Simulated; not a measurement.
# C₅H₁₄ClNO₂Zr: up Jacob's ladder to CCSD(T)

The task here is to estimate one member of a computed series from the others.

Program: an electronic-structure code, Gaussian basis. Level of theory: functionals in def2-TZVPP, the program's frozen cores in correlated methods. These are calculated values, not measurements.

The runs, in order: LDA (SPW92), PBE-D4, revPBE-D4, BLYP-D4, r2SCAN-D4, B97M-V, PBE0-D4, B3LYP-D4, r2SCANh-D4, r2SCAN0-D4, HSE06-D4, BHLYP-D4, CAM-B3LYP-D4, LC-ωPBE, ωB97X-V, ωB97M-V, B2PLYP, PBE-QIDH; CCSD(T)/def2-SVP; CCSD(T)/def2-TZVPP; MP2/def2-QZVPP; extrapolation to the limit; RPA on PBE.

## The relaxed structure

All runs share one geometry, relaxed beforehand with PBE0-D4 in a triple-zeta def2 set. Zr takes the def2 core potential; no spin-orbit term is included.

SMILES `C[O][Zr]([Cl])([NH]C(C)C)[O]C`, 24 atoms, charge 0, spin multiplicity 1.

Atoms are counted from 1 here; the program's logs count them from 0.

Bond lengths: C1–O2 1.387 Å, C1–H11 1.095 Å, C1–H12 1.095 Å, C1–H13 1.096 Å, O2–Zr3 1.914 Å, Zr3–Cl4 2.399 Å, Zr3–N5 2.030 Å, Zr3–O9 1.908 Å, N5–C6 1.453 Å, N5–H14 1.014 Å, C6–C7 1.522 Å, C6–C8 1.519 Å, C6–H15 1.101 Å, C7–H16 1.094 Å, C7–H17 1.093 Å, C7–H18 1.094 Å, C8–H19 1.091 Å, C8–H20 1.095 Å and more. Angles: O2–C1–H11 110.7°, O2–C1–H12 110.4°, O2–C1–H13 110.8°, H11–C1–H12 108.4°, H11–C1–H13 108.2°, H12–C1–H13 108.3°, C1–O2–Zr3 174.7°, O2–Zr3–Cl4 108.3°, O2–Zr3–N5 110.9°, O2–Zr3–O9 112.7°, Cl4–Zr3–N5 109.9°, Cl4–Zr3–O9 110.6°, N5–Zr3–O9 104.4°, Zr3–N5–C6 131.1°, Zr3–N5–H14 117.9°, C6–N5–H14 111.0°, N5–C6–C7 111.5°, N5–C6–C8 109.7° and more.

Set-up of the first run:

Input file in.yaml:

```yaml
crystal:
  periodic: [false, false, false]
  atoms:
    - {symbol: C, position_ang: [-2.506100, -1.247375, -1.257564]}
    - {symbol: O, position_ang: [-1.685601, -0.930273, -0.184559]}
    - {symbol: Zr, position_ang: [-0.477302, -0.371175, 1.190857]}
    - {symbol: Cl, position_ang: [-1.692080, 0.978581, 2.758378]}
    - {symbol: N, position_ang: [1.064133, 0.693394, 0.409538]}
    - {symbol: C, position_ang: [1.078677, 1.821691, -0.505193]}
    - {symbol: C, position_ang: [1.844193, 1.497770, -1.780067]}
    - {symbol: C, position_ang: [-0.346253, 2.247492, -0.815552]}
    - {symbol: O, position_ang: [0.359306, -1.839165, 2.076889]}
    - {symbol: C, position_ang: [0.680629, -3.057892, 2.664865]}
    - {symbol: H, position_ang: [-2.379274, -2.296722, -1.544298]}
    - {symbol: H, position_ang: [-3.556899, -1.085665, -0.995386]}
    - {symbol: H, position_ang: [-2.268616, -0.622998, -2.126843]}
    - {symbol: H, position_ang: [2.007293, 0.409008, 0.650533]}
    - {symbol: H, position_ang: [1.578470, 2.670660, -0.014498]}
    - {symbol: H, position_ang: [1.889048, 2.365228, -2.444351]}
    - {symbol: H, position_ang: [2.869919, 1.194117, -1.554651]}
    - {symbol: H, position_ang: [1.358233, 0.675899, -2.313274]}
    - {symbol: H, position_ang: [-0.358776, 3.124388, -1.465331]}
    - {symbol: H, position_ang: [-0.884547, 1.445183, -1.331317]}
    - {symbol: H, position_ang: [-0.891288, 2.504749, 0.098030]}
    - {symbol: H, position_ang: [0.421473, -3.048157, 3.728322]}
    - {symbol: H, position_ang: [0.140737, -3.879491, 2.182496]}
    - {symbol: H, position_ang: [1.754634, -3.249259, 2.572966]}
basis:
  gaussian: {orbitals: def2-TZVPP}
hamiltonian: {xc: lda}
output: {orbitals: {seedname: orbitals}}
```

Steps of the session up to this table: LDA; PBE-D4 (GGA); revPBE-D4 (GGA); BLYP-D4 (GGA); r2SCAN-D4 (meta-GGA); B97M-V (meta-GGA); PBE0-D4 (hybrid); B3LYP-D4 (hybrid); r2SCANh-D4 (hybrid); r2SCAN0-D4 (hybrid); HSE06-D4 (hybrid); BHLYP-D4 (hybrid); CAM-B3LYP-D4 (range-separated); LC-ωPBE (range-separated); ωB97X-V (range-separated); ωB97M-V (range-separated); B2PLYP (double hybrid); PBE-QIDH (double hybrid).

One of the session's tables, all rows but one given; the rest of the session is left out.

| functional | HOMO (eV) | gap (eV) |
| --- | --- | --- |
| LDA (SPW92) | -5.59 | 4.24 |
| PBE-D4 | -5.43 | 4.30 |
| revPBE-D4 | -5.36 | 4.32 |
| BLYP-D4 | -5.30 | 4.30 |
| r2SCAN-D4 | -5.68 | 4.77 |
| B97M-V | -5.80 | 4.84 |
| PBE0-D4 | -6.73 | 6.46 |
| B3LYP-D4 | -6.50 | 6.01 |
| r2SCANh-D4 | -6.17 | 5.58 |
| r2SCAN0-D4 | -6.91 | 6.80 |
| HSE06-D4 | -6.33 | 5.69 |
| BHLYP-D4 | -7.94 | 8.39 |
| CAM-B3LYP-D4 | -8.08 | 8.67 |
| LC-ωPBE | -9.42 | 11.05 |
| ωB97X-V | -9.09 | 10.54 |
| ωB97M-V | ? | ? |

**Question.** Estimate the row for ωB97M-V.

As computed: HOMO (eV): -9.01; gap (eV): 9.92. In the column «HOMO (eV)» it lies between ωB97X-V (-9.09) and CAM-B3LYP-D4 (-8.08).

Run times: 22 of the runs behind this (inputs of 24 atoms) took 17 s to 4.5 min of wall time each (median 21 s), on one NVIDIA H100 GPU, with 4 threads (processor not recorded). For example: B97M-V/def2-TZVPP single point, 17 s; PBE0-D4/def2-TZVPP single point, 19 s; BHLYP-D4/def2-TZVPP single point, 20 s; r2SCAN0-D4/def2-TZVPP single point, 22 s; r2SCAN-D4/def2-TZVPP single point, 29 s; CCSD(T)/def2-TZVPP single point, 4.5 min. This isn't a like-for-like benchmark. Some GPUs were shared, and the program was a development build.
